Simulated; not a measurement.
**NbAs: what a guessed cell relaxes into**

Aim: relax a trial structure of NbAs and see where it ends.

Program: an electronic-structure code. Level of theory: DFT PBE, scalar-relativistic, plane waves, PAW. These are calculated values, not measurements.

## (1) The structure to begin with

It takes space group P-3m1 (No. 164, trigonal). Conventional cell: a = 3.917 Å, b = 3.917 Å, c = 12.536 Å, α = 90.00°, β = 90.00°, γ = 120.00°. Around Nb (site symmetry 3m) lie 3 As at 2.72 Å. As (site symmetry 3m) is surrounded by 3 Nb at 2.72 Å.

As a file:

```cif
data_structure
_symmetry_space_group_name_H-M 'P-3m1'
_symmetry_Int_Tables_number 164
_cell_length_a 3.9174
_cell_length_b 3.9174
_cell_length_c 12.5357
_cell_angle_alpha 90.000
_cell_angle_beta 90.000
_cell_angle_gamma 120.000
_cell_volume 166.60
loop_
_atom_site_label
_atom_site_type_symbol
_atom_site_symmetry_multiplicity
_atom_site_Wyckoff_symbol
_atom_site_fract_x
_atom_site_fract_y
_atom_site_fract_z
_atom_site_occupancy
Nb1 Nb 2 c 0.00000 0.00000 0.75000 1
As1 As 2 d 0.33333 0.66667 0.87000 1
```

A structure generator made this guess: ordered vacancies on the anion sites of cadmium iodide (P-3m1, No. 164). Its size is a rough estimate.

## (2) The guess as it stands, on a coarse mesh

input.yaml reads:

```yaml
crystal:
  lattice:
    - [3.9173913, 0.0, 0.0]
    - [-1.95869565, 3.39256039, 0.0]
    - [0.0, 0.0, 12.53565217]
  atoms:
    - { symbol: Nb, position: [0.0, 0.0, 0.75] }
    - { symbol: Nb, position: [0.0, 0.0, 0.25] }
    - { symbol: As, position: [0.33333333, 0.66666667, 0.87] }
    - { symbol: As, position: [0.66666667, 0.33333333, 0.13] }
basis:
  ecutwfc: 420
kpoints:
  mp_grid: { grid: [6, 6, 2] }
hamiltonian:
  xc: pbe
scf:
  occupations: { method: gaussian, width: 0.1 }
  lower_state_search: "off"
output:
  forces: true
  stress: true
  eigenvalues: true
```

Launch:

```
> dft run input.yaml --threads 1 --pin off --max-ram 2048MiB --backend cpu --events-out ev --progress --plain --runs-dir out
```

Log, cut to the lines that bear on the results:

```text
[...]
SCF converged after 8 iterations
Free energy (F): -18811.811402 eV
[...]
E sigma→0 (E₀):  -18811.794031 eV
Entropy (-TS):   -0.034742 eV (-8.686 meV/atom)
Fermi energy:    4.585491 eV
[...]
--- Forces (eV/Å), atoms counted from 1 ---
  atom   1  Nb    -0.00000000     0.00000000     2.48339607
  atom   2  Nb     0.00000000    -0.00000000    -2.48339607
  atom   3  As     0.00000000     0.00000000    -2.48585558
  atom   4  As    -0.00000000    -0.00000000     2.48585558
[...]
--- Stress (GPa, compression-positive) ---
      -12.129877       0.000000      -0.000000
       -0.000000     -12.129877      -0.000000
        0.000000      -0.000000      -7.898899
  P = ⅓ Tr σ = -10.7196 GPa (-107.196 kbar)
--- Band table (eV; the first three rows and the last of 14) ---
[...]
```

It took 2.2 s on 1 thread of AMD EPYC 9R14 (Zen 4), shared host; peak memory 0.48 GiB.

The probe gives pressure -10.7 GPa, largest force 2.49 eV/Å, gap on this mesh none (metal). A cheap, loose relaxation comes first.

[end of part 1 of 3]
